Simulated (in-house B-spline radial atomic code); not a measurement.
# Cf⁺: excited configurations

How much energy does it take to promote electrons of Cf⁺ to other shells? Each configuration is solved by itself and compared with the reference.

Program: in-house B-spline radial atomic code version 1. Level of theory: scalar-relativistic (spin-free one-electron X2C) CAM-B3LYP, spin-polarised, spherical density, exact exchange averaged over the configuration, Fermi nucleus, basis-set limit. These are calculated values, not measurements, unless marked.

### Step 1. The system

- element: californium (Z = 98)
- charge: +1
- electrons: 97
- configuration: [Rn] 5f10 7s1
- Hamiltonian: scalar-relativistic (X2C)
- nucleus: Fermi, rms radius 5.843 fm

The outer shells:

[Rn] 5f10 7s1
```
[Rn] core
5f [↑↓][↑↓][↑↓][↑ ][↑ ][↑ ][↑ ]
7s [↑ ]
```

Where spins are not typed, each open shell is filled with up spins first.

Settings of the run:

```ini
Z = 98
electrons = 97.0
configuration = [Rn] 5f10 7s1
hamiltonian = x2c
method = camb3lyp
spin_polarised = True
nucleus = fermi
rms_radius = 5.843482606682491
mass_number = 251
atomic_mass = 251.079587171
speed_of_light = 137.035999084
exact_exchange = averaged over the configuration
```

The reference is known from an earlier run: -32957.624273 hartree in all. Up to eight levels, counted from the top:

| orbital | occupation | energy (eV) | <r> (bohr) |
| --- | --- | --- | --- |
| 5d down | 5 | -136.53 | 0.7745 |
| 6s up | 1 | -67.904 | 1.309 |
| 6s down | 1 | -65.541 | 1.319 |
| 6p up | 3 | -35.051 | 1.643 |
| 6p down | 3 | -33.307 | 1.659 |
| 5f up | 7 | -14.914 | 1.176 |
| 5f down | 3 | -12.435 | 1.211 |
| 7s up | 1 | -11.294 | 3.577 |

### Step 2. [Rn] 5f9 7s1 8p1

The settings differ from step 1 so:

```diff
@@ -2,3 +2,3 @@
 electrons = 97.0
-configuration = [Rn] 5f10 7s1
+configuration = [Rn] 5f9 7s1 8p1
 hamiltonian = x2c
```

The run is started by

```sh
python run_scf.py task.json out
```

The settings of every run stand in task.json; they run in order.

Main fields of the result record, rounded:

```text
status: converged
scf [iteration, energy, orbital gradient]:
  - [1, -32940.3774958, 1.86]
  - [2, -32949.1381606, 0.566]
  - [3, -32956.7613709, 0.115]
  - [4, -32957.1801855, 0.0459]
  - [5, -32957.2366289, 0.0223]
  - [6, -32957.2426456, 0.00215]
  - [7, -32957.2426969, 0.000477]
  - [8, -32957.2426992, 0.000299]
  - [9, -32957.2427023, 5.3e-05]
  - [10, -32957.2427025, 6.03e-06]
  - [11, -32957.2427025, 5.98e-07]
energy [hartree]: {"total": -32957.2427025, "kinetic": 41901.1014823, "nuclear": -86484.3017278, "coulomb": 12175.0672543, "exact_exchange": -110.065888796, "xc": -439.043822418}
orbitals [hartree, bohr; first row names the columns]:
  - ["name", "occ", "eps", "<r>"]
  - ["1s up", 1.0, -4962.7232, 0.011413]
  - ["1s down", 1.0, -4962.7223, 0.011413]
  - ["2s up", 1.0, -952.52178, 0.050879]
  - ["2s down", 1.0, -952.52036, 0.050879]
  - ["2p up", 3.0, -780.82921, 0.048395]
  - ["2p down", 3.0, -780.82801, 0.048395]
  - ["3s up", 1.0, -246.52591, 0.13354]
  - ["3s down", 1.0, -246.49636, 0.13354]
  - ["3p up", 3.0, -199.2514, 0.13861]
  - ["3p down", 3.0, -199.21958, 0.1386]
  - ["3d up", 5.0, -158.7062, 0.12774]
  - ["3d down", 5.0, -158.67767, 0.12773]
  - ["4s up", 1.0, -65.931492, 0.28873]
  - ["4s down", 1.0, -65.912451, 0.28876]
  - ["4p up", 3.0, -50.383702, 0.31205]
  - ["4p down", 3.0, -50.367523, 0.31205]
  - ["4d up", 5.0, -35.082331, 0.3246]
  - ["4d down", 5.0, -35.064055, 0.32455]
  - ["5s up", 1.0, -15.724607, 0.59138]
  - ["5s down", 1.0, -15.630697, 0.59012]
  - ["5p up", 3.0, -10.732053, 0.66519]
  - ["5p down", 3.0, -10.610628, 0.66345]
  - ["4f up", 7.0, -19.904063, 0.31581]
  - ["4f down", 7.0, -19.870415, 0.31582]
  - ["5d up", 5.0, -5.560998, 0.77476]
  - ["5d down", 5.0, -5.4013016, 0.77258]
  - ["6s up", 1.0, -2.8626805, 1.293]
  - ["6s down", 1.0, -2.7511152, 1.3054]
  - ["6p up", 3.0, -1.614968, 1.597]
  - ["6p down", 3.0, -1.5327733, 1.6156]
  - ["5f up", 7.0, -0.93363047, 1.1201]
  - ["5f down", 2.0, -0.81373021, 1.1463]
  - ["7s up", 1.0, -0.59056138, 3.189]
  - ["8p up", 1.0, -0.15218819, 9.1024]
sum_r [bohr^k]: {"-1": 936.7918, "1": 60.47246, "2": 152.3356}
energy_minus_base [hartree]: 0.381570576
```

Run time: 4.2 s. Hardware: 1 thread, shared host.

energy_minus_base is the energy less that of the reference run.

### Step 3. [Xe] 4f14 5d9 5f10 6s2 6p6 7s1 8s1

The settings differ from step 2 so:

```diff
@@ -2,3 +2,3 @@
 electrons = 97.0
-configuration = [Rn] 5f9 7s1 8p1
+configuration = [Xe] 4f14 5d9 5f10 6s2 6p6 7s1 8s1
 hamiltonian = x2c
```

Main fields:

```text
status: converged
scf [iteration, energy, orbital gradient]:
  - [1, -32932.2401245, 1.86]
  - [2, -32942.1629176, 0.645]
  - [3, -32952.093861, 0.133]
  - [4, -32952.6383511, 0.0402]
  - [5, -32952.71492, 0.0264]
  - [6, -32952.7238806, 0.00432]
  - [7, -32952.7243232, 0.00179]
  - [8, -32952.7243893, 0.000491]
  - [9, -32952.724395, 0.000245]
  - [10, -32952.7243976, 5.02e-05]
  - [11, -32952.7243976, 6.36e-06]
  - [12, -32952.7243976, 6.43e-07]
energy [hartree]: {"total": -32952.7243976, "kinetic": 41896.5178505, "nuclear": -86466.7714582, "coulomb": 12166.1333273, "exact_exchange": -109.76306532, "xc": -438.841051857}
orbitals [hartree, bohr; first row names the columns]:
  - ["name", "occ", "eps", "<r>"]
  - ["1s up", 1.0, -4962.9071, 0.011413]
  - ["1s down", 1.0, -4962.9058, 0.011413]
  - ["2s up", 1.0, -952.70129, 0.050879]
  - ["2s down", 1.0, -952.68876, 0.050878]
  - ["2p up", 3.0, -781.00983, 0.048394]
  - ["2p down", 3.0, -780.9982, 0.048394]
  - ["3s up", 1.0, -246.65236, 0.13354]
  - ["3s down", 1.0, -246.62223, 0.13353]
  - ["3p up", 3.0, -199.37731, 0.13861]
  - ["3p down", 3.0, -199.3448, 0.1386]
  - ["3d up", 5.0, -158.83859, 0.12773]
  - ["3d down", 5.0, -158.80494, 0.12772]
  - ["4s up", 1.0, -66.049415, 0.28871]
  - ["4s down", 1.0, -66.021711, 0.28874]
  - ["4p up", 3.0, -50.500255, 0.31202]
  - ["4p down", 3.0, -50.475858, 0.31201]
  - ["4d up", 5.0, -35.198775, 0.32454]
  - ["4d down", 5.0, -35.169574, 0.32455]
  - ["5s up", 1.0, -15.815164, 0.59068]
  - ["5s down", 1.0, -15.686969, 0.58937]
  - ["5p up", 3.0, -10.809869, 0.66382]
  - ["5p down", 3.0, -10.648448, 0.66236]
  - ["4f up", 7.0, -20.016406, 0.31573]
  - ["4f down", 7.0, -19.976628, 0.31568]
  - ["5d up", 5.0, -5.6195619, 0.77144]
  - ["5d down", 4.0, -5.4442252, 0.77055]
  - ["5f up", 7.0, -0.95143352, 1.0997]
  - ["5f down", 3.0, -0.8200566, 1.1315]
  - ["6s up", 1.0, -2.8538457, 1.2871]
  - ["6s down", 1.0, -2.7503439, 1.3005]
  - ["6p up", 3.0, -1.5943995, 1.5906]
  - ["6p down", 3.0, -1.5217124, 1.6073]
  - ["7s up", 1.0, -0.56674976, 3.1918]
  - ["8s up", 1.0, -0.20144857, 7.233]
sum_r [bohr^k]: {"-1": 936.6143, "1": 58.70207, "2": 118.7363}
energy_minus_base [hartree]: 4.89987544
```

Wall time 4.6 s (1 thread, shared host).

### Step 4. [Xe] 4f14 5d10 5f10 6s2 6p5 7s1 8d1

The settings differ from step 3 so:

```diff
@@ -2,3 +2,3 @@
 electrons = 97.0
-configuration = [Xe] 4f14 5d9 5f10 6s2 6p6 7s1 8s1
+configuration = [Xe] 4f14 5d10 5f10 6s2 6p5 7s1 8d1
 hamiltonian = x2c
```

Main fields:

```text
status: converged
scf [iteration, energy, orbital gradient]:
  - [1, -32937.9558141, 1.86]
  - [2, -32947.222744, 0.6]
  - [3, -32955.8956435, 0.114]
  - [4, -32956.354919, 0.051]
  - [5, -32956.4182753, 0.024]
  - [6, -32956.4254642, 0.00212]
  - [7, -32956.4255311, 0.00094]
  - [8, -32956.4255504, 0.000613]
  - [9, -32956.4255646, 9.1e-05]
  - [10, -32956.4255649, 1.01e-05]
  - [11, -32956.4255649, 1.21e-06]
  - [12, -32956.4255649, 1.29e-07]
energy [hartree]: {"total": -32956.4255649, "kinetic": 41899.429208, "nuclear": -86486.7205442, "coulomb": 12179.9019196, "exact_exchange": -109.895398412, "xc": -439.140749875}
orbitals [hartree, bohr; first row names the columns]:
  - ["name", "occ", "eps", "<r>"]
  - ["1s up", 1.0, -4962.6949, 0.011413]
  - ["1s down", 1.0, -4962.6918, 0.011413]
  - ["2s up", 1.0, -952.47238, 0.050879]
  - ["2s down", 1.0, -952.47013, 0.050879]
  - ["2p up", 3.0, -780.78123, 0.048395]
  - ["2p down", 3.0, -780.77842, 0.048394]
  - ["3s up", 1.0, -246.45534, 0.13354]
  - ["3s down", 1.0, -246.43112, 0.13354]
  - ["3p up", 3.0, -199.1807, 0.13861]
  - ["3p down", 3.0, -199.15447, 0.1386]
  - ["3d up", 5.0, -158.63632, 0.12773]
  - ["3d down", 5.0, -158.61312, 0.12773]
  - ["4s up", 1.0, -65.863485, 0.28874]
  - ["4s down", 1.0, -65.846178, 0.28876]
  - ["4p up", 3.0, -50.316482, 0.31205]
  - ["4p down", 3.0, -50.301266, 0.31205]
  - ["4d up", 5.0, -35.014907, 0.3246]
  - ["4d down", 5.0, -34.998575, 0.32455]
  - ["5s up", 1.0, -15.651995, 0.59148]
  - ["5s down", 1.0, -15.573524, 0.59056]
  - ["5p up", 3.0, -10.661373, 0.66566]
  - ["5p down", 3.0, -10.561784, 0.66439]
  - ["4f up", 7.0, -19.833602, 0.31582]
  - ["4f down", 7.0, -19.805709, 0.31584]
  - ["5d up", 5.0, -5.4980722, 0.77678]
  - ["5d down", 5.0, -5.3672546, 0.77412]
  - ["5f up", 7.0, -0.90366383, 1.1458]
  - ["5f down", 3.0, -0.79471253, 1.1652]
  - ["6s up", 1.0, -2.8573068, 1.3017]
  - ["6s down", 1.0, -2.7210902, 1.3083]
  - ["6p up", 3.0, -1.6298787, 1.6095]
  - ["6p down", 2.0, -1.5314938, 1.6275]
  - ["7s up", 1.0, -0.61900235, 3.2112]
  - ["8d up", 1.0, -0.097328543, 13.184]
sum_r [bohr^k]: {"-1": 936.8164, "1": 64.43943, "2": 255.5655}
energy_minus_base [hartree]: 1.1987082
```

Wall time 4.7 s (1 thread, shared host).

### Step 5. Run with [Rn] 5f9 7s1 8f1

The settings differ from step 4 so:

```diff
@@ -2,3 +2,3 @@
 electrons = 97.0
-configuration = [Xe] 4f14 5d10 5f10 6s2 6p5 7s1 8d1
+configuration = [Rn] 5f9 7s1 8f1
 hamiltonian = x2c
```

Main fields:

```text
status: converged
scf [iteration, energy, orbital gradient]:
  - [1, -32940.2289775, 1.86]
  - [2, -32949.3009901, 0.563]
  - [3, -32956.707823, 0.115]
  - [4, -32957.0821707, 0.0462]
  - [5, -32957.1339821, 0.0219]
  - [6, -32957.139996, 0.00221]
  - [7, -32957.1400887, 0.00083]
  - [8, -32957.1401127, 0.000513]
  - [9, -32957.1401246, 8.5e-05]
  - [10, -32957.1401249, 1.26e-05]
  - [11, -32957.1401249, 1.67e-06]
  - [12, -32957.1401249, 1.68e-07]
energy [hartree]: {"total": -32957.1401249, "kinetic": 41900.9877432, "nuclear": -86477.6061145, "coulomb": 12168.5660524, "exact_exchange": -110.06369432, "xc": -439.02411169}
orbitals [hartree, bohr; first row names the columns]:
  - ["name", "occ", "eps", "<r>"]
  - ["1s up", 1.0, -4962.7914, 0.011413]
  - ["1s down", 1.0, -4962.7906, 0.011413]
  - ["2s up", 1.0, -952.58974, 0.050879]
  - ["2s down", 1.0, -952.58835, 0.050879]
  - ["2p up", 3.0, -780.89717, 0.048395]
  - ["2p down", 3.0, -780.89602, 0.048395]
  - ["3s up", 1.0, -246.59361, 0.13354]
  - ["3s down", 1.0, -246.56408, 0.13354]
  - ["3p up", 3.0, -199.31909, 0.13861]
  - ["3p down", 3.0, -199.28729, 0.1386]
  - ["3d up", 5.0, -158.77391, 0.12774]
  - ["3d down", 5.0, -158.74539, 0.12773]
  - ["4s up", 1.0, -65.99913, 0.28873]
  - ["4s down", 1.0, -65.980144, 0.28876]
  - ["4p up", 3.0, -50.451331, 0.31205]
  - ["4p down", 3.0, -50.435215, 0.31205]
  - ["4d up", 5.0, -35.149969, 0.3246]
  - ["4d down", 5.0, -35.13174, 0.32455]
  - ["5s up", 1.0, -15.792135, 0.59138]
  - ["5s down", 1.0, -15.698309, 0.59012]
  - ["5p up", 3.0, -10.799606, 0.66519]
  - ["5p down", 3.0, -10.678236, 0.66345]
  - ["4f up", 7.0, -19.9717, 0.31581]
  - ["4f down", 7.0, -19.938077, 0.31582]
  - ["5d up", 5.0, -5.628587, 0.77475]
  - ["5d down", 5.0, -5.4689304, 0.77258]
  - ["6s up", 1.0, -2.929756, 1.2929]
  - ["6s down", 1.0, -2.8186824, 1.3052]
  - ["6p up", 3.0, -1.6816391, 1.5963]
  - ["6p down", 3.0, -1.5998735, 1.6149]
  - ["5f up", 7.0, -1.001, 1.1195]
  - ["5f down", 2.0, -0.88123229, 1.1456]
  - ["7s up", 1.0, -0.65201347, 3.1912]
  - ["8f up", 1.0, -0.056678075, 21.961]
sum_r [bohr^k]: {"-1": 936.7234, "1": 73.32366, "2": 607.4427}
energy_minus_base [hartree]: 0.48414812
```

Run time: 10 s. Hardware: 1 thread, shared host.

Radial density 4πr²n(r) and radial functions P(r) = rR(r):

| r (bohr) | 4πr²n | 5f down | 8f up |
| --- | --- | --- | --- |
| 0.00239 | 110.0 | 0.0000 | 0.0000 |
| 0.00412 | 146.7 | 0.0000 | 0.0000 |
| 0.00711 | 156.3 | 0.0001 | 0.0000 |
| 0.0123 | 131.0 | 0.0004 | 0.0000 |
| 0.0212 | 141.6 | 0.0029 | 0.0001 |
| 0.0366 | 196.6 | 0.0169 | 0.0008 |
| 0.0633 | 155.1 | 0.0805 | 0.0037 |
| 0.109 | 191.1 | 0.2701 | 0.0125 |
| 0.189 | 120.5 | 0.5150 | 0.0237 |
| 0.326 | 118.1 | 0.2477 | 0.0109 |
| 0.563 | 48.64 | -0.6606 | -0.0309 |
| 0.972 | 25.87 | -0.9861 | -0.0392 |
| 1.68 | 8.391 | -0.5425 | 0.0094 |
| 2.90 | 0.9983 | -0.1484 | 0.0964 |
| 5.00 | 0.1032 | -0.0154 | 0.1581 |
| 8.64 | 0.002539 | -0.0002 | -0.0483 |
| 14.9 | 0.009215 | 0.0000 | -0.0960 |
| 25.8 | 0.07179 | 0.0000 | 0.2679 |
| 44.5 | 0.0002214 | 0.0000 | 0.0149 |
| 76.9 | 4.612e-11 | 0.0000 | 0.0000 |

Clear maxima of the radial density (full grid of the record): 0.0054, 0.037, 0.11, 0.25, 11, 26 bohr.

X-ray form factor of the spherical density:

| sinθ/λ (1/Å) | f (electrons) |
| --- | --- |
| 0 | 97.000 |
| 0.1 | 91.981 |
| 0.2 | 83.256 |
| 0.3 | 73.979 |
| 0.4 | 65.795 |
| 0.6 | 53.513 |
| 0.8 | 44.846 |
| 1 | 38.331 |
| 1.4 | 28.968 |
| 1.8 | 22.214 |
| 2.5 | 15.433 |
| 4 | 9.905 |
| 6 | 5.669 |

### Step 6. Configuration [Rn] 5f10 8s1

The settings differ from step 5 so:

```diff
@@ -2,3 +2,3 @@
 electrons = 97.0
-configuration = [Rn] 5f9 7s1 8f1
+configuration = [Rn] 5f10 8s1
 hamiltonian = x2c
```

Main fields:

```text
status: converged
scf [iteration, energy, orbital gradient]:
  - [1, -32941.0852464, 1.86]
  - [2, -32948.301358, 0.593]
  - [3, -32956.8771484, 0.116]
  - [4, -32957.3027914, 0.0424]
  - [5, -32957.3698471, 0.024]
  - [6, -32957.3723687, 0.00298]
  - [7, -32957.3726401, 0.00167]
  - [8, -32957.3727099, 0.00104]
  - [9, -32957.3727528, 0.000346]
  - [10, -32957.3727567, 8.48e-05]
  - [11, -32957.3727568, 1.64e-05]
  - [12, -32957.3727568, 2.62e-06]
  - [13, -32957.3727568, 3.92e-07]
energy [hartree]: {"total": -32957.3727568, "kinetic": 41900.4032146, "nuclear": -86509.467306, "coulomb": 12201.1257296, "exact_exchange": -110.118929766, "xc": -439.315465133}
orbitals [hartree, bohr; first row names the columns]:
  - ["name", "occ", "eps", "<r>"]
  - ["1s up", 1.0, -4962.4589, 0.011413]
  - ["1s down", 1.0, -4962.4588, 0.011413]
  - ["2s up", 1.0, -952.24513, 0.050879]
  - ["2s down", 1.0, -952.24439, 0.050879]
  - ["2p up", 3.0, -780.55325, 0.048395]
  - ["2p down", 3.0, -780.55254, 0.048395]
  - ["3s up", 1.0, -246.23474, 0.13354]
  - ["3s down", 1.0, -246.21257, 0.13354]
  - ["3p up", 3.0, -198.96014, 0.13861]
  - ["3p down", 3.0, -198.9361, 0.1386]
  - ["3d up", 5.0, -158.4158, 0.12774]
  - ["3d down", 5.0, -158.39424, 0.12773]
  - ["4s up", 1.0, -65.64223, 0.28874]
  - ["4s down", 1.0, -65.628214, 0.28876]
  - ["4p up", 3.0, -50.09531, 0.31205]
  - ["4p down", 3.0, -50.083334, 0.31205]
  - ["4d up", 5.0, -34.793839, 0.3246]
  - ["4d down", 5.0, -34.780256, 0.32456]
  - ["5s up", 1.0, -15.428631, 0.59145]
  - ["5s down", 1.0, -15.357968, 0.59047]
  - ["5p up", 3.0, -10.43726, 0.66549]
  - ["5p down", 3.0, -10.345066, 0.66415]
  - ["4f up", 7.0, -19.613059, 0.31582]
  - ["4f down", 7.0, -19.587705, 0.31584]
  - ["5d up", 5.0, -5.2712731, 0.7764]
  - ["5d down", 5.0, -5.1491554, 0.77462]
  - ["6s up", 1.0, -2.627188, 1.3097]
  - ["6s down", 1.0, -2.5425941, 1.3191]
  - ["6p up", 3.0, -1.4178381, 1.6316]
  - ["6p down", 3.0, -1.356984, 1.6536]
  - ["5f up", 7.0, -0.67986276, 1.1683]
  - ["5f down", 3.0, -0.58956093, 1.2018]
  - ["8s up", 1.0, -0.19082639, 7.5814]
sum_r [bohr^k]: {"-1": 937.0464, "1": 57.68358, "2": 117.6411}
energy_minus_base [hartree]: 0.251516257
```

Run time: 4.6 s. Hardware: 1 thread, shared host.

### Step 7. [Xe] 4f14 5d9 5f10 6s2 6p6 7s2

The settings differ from step 6 so:

```diff
@@ -2,3 +2,3 @@
 electrons = 97.0
-configuration = [Rn] 5f10 8s1
+configuration = [Xe] 4f14 5d9 5f10 6s2 6p6 7s2
 hamiltonian = x2c
```

Main fields:

```text
status: converged
scf [iteration, energy, orbital gradient]:
  - [1, -32933.0914117, 1.86]
  - [2, -32942.0836682, 0.558]
  - [3, -32952.3731717, 0.127]
  - [4, -32952.9179981, 0.0477]
  - [5, -32952.995721, 0.027]
  - [6, -32953.0048042, 0.0021]
  - [7, -32953.0049297, 0.000402]
  - [8, -32953.0049369, 0.000146]
  - [9, -32953.0049374, 0.00012]
  - [10, -32953.0049379, 3.87e-06]
  - [11, -32953.0049379, 5.68e-07]
energy [hartree]: {"total": -32953.0049379, "kinetic": 41896.9588443, "nuclear": -86480.3045894, "coulomb": 12179.0505984, "exact_exchange": -109.796469152, "xc": -438.913322111}
orbitals [hartree, bohr; first row names the columns]:
  - ["name", "occ", "eps", "<r>"]
  - ["1s up", 1.0, -4962.7706, 0.011413]
  - ["1s down", 1.0, -4962.7704, 0.011413]
  - ["2s up", 1.0, -952.56614, 0.050879]
  - ["2s down", 1.0, -952.55422, 0.050878]
  - ["2p up", 3.0, -780.8748, 0.048394]
  - ["2p down", 3.0, -780.86348, 0.048394]
  - ["3s up", 1.0, -246.51787, 0.13354]
  - ["3s down", 1.0, -246.48833, 0.13353]
  - ["3p up", 3.0, -199.2429, 0.13861]
  - ["3p down", 3.0, -199.21073, 0.1386]
  - ["3d up", 5.0, -158.70419, 0.12773]
  - ["3d down", 5.0, -158.67082, 0.12772]
  - ["4s up", 1.0, -65.914822, 0.28871]
  - ["4s down", 1.0, -65.888001, 0.28874]
  - ["4p up", 3.0, -50.36575, 0.31202]
  - ["4p down", 3.0, -50.341926, 0.31201]
  - ["4d up", 5.0, -35.064294, 0.32454]
  - ["4d down", 5.0, -35.035639, 0.32456]
  - ["5s up", 1.0, -15.680463, 0.59069]
  - ["5s down", 1.0, -15.553867, 0.58935]
  - ["5p up", 3.0, -10.675268, 0.66381]
  - ["5p down", 3.0, -10.514979, 0.66239]
  - ["4f up", 7.0, -19.881994, 0.31573]
  - ["4f down", 7.0, -19.842693, 0.31568]
  - ["5d up", 5.0, -5.4848023, 0.77142]
  - ["5d down", 4.0, -5.3108749, 0.77059]
  - ["5f up", 7.0, -0.81687308, 1.1015]
  - ["5f down", 3.0, -0.68793968, 1.1368]
  - ["6s up", 1.0, -2.7183063, 1.2879]
  - ["6s down", 1.0, -2.6200207, 1.3003]
  - ["6p up", 3.0, -1.4602003, 1.5931]
  - ["6p down", 3.0, -1.3946086, 1.6188]
  - ["7s up", 1.0, -0.462193, 3.3868]
  - ["7s down", 1.0, -0.45373786, 3.4313]
sum_r [bohr^k]: {"-1": 936.7533, "1": 55.16667, "2": 76.1499}
energy_minus_base [hartree]: 4.61933513
```

Run time: 4.1 s. Hardware: 1 thread, shared host.

### Step 8. Energies above the reference

| net move | configuration | 2|M_S|+1 | energy above the reference (eV) | largest <r> (bohr) |
| --- | --- | --- | --- | --- |
| 7s → 8s | [Rn] 5f10 8s1 | 6 | 6.844 | 7.58 |
| 5f → 8p | [Rn] 5f9 7s1 8p1 | 8 | 10.383 | 9.10 |
| 5f → 8f | [Rn] 5f9 7s1 8f1 | 8 | 13.174 | 22.0 |
| 6p → 8d | [Xe] 4f14 5d10 5f10 6s2 6p5 7s1 8d1 | 8 | 32.619 | 13.2 |
| 5d → 7s | [Xe] 4f14 5d9 5f10 6s2 6p6 7s2 | 6 | 125.70 | 3.43 |
| 5d → 8s | [Xe] 4f14 5d9 5f10 6s2 6p6 7s1 8s1 | 8 | 133.33 | 7.23 |

At the bottom stands 7s → 8s (6.844 eV), at the top 5d → 8s (133.33 eV). 3 of them lie more than 60 % above minus the reference's highest level (11.294 eV), in the range where a state can decay by emitting an electron. The reference has 2|M_S|+1 = 6; 4 of the configurations differ from it in spin. These are spherical averages at the typed spins, not spectroscopic levels.
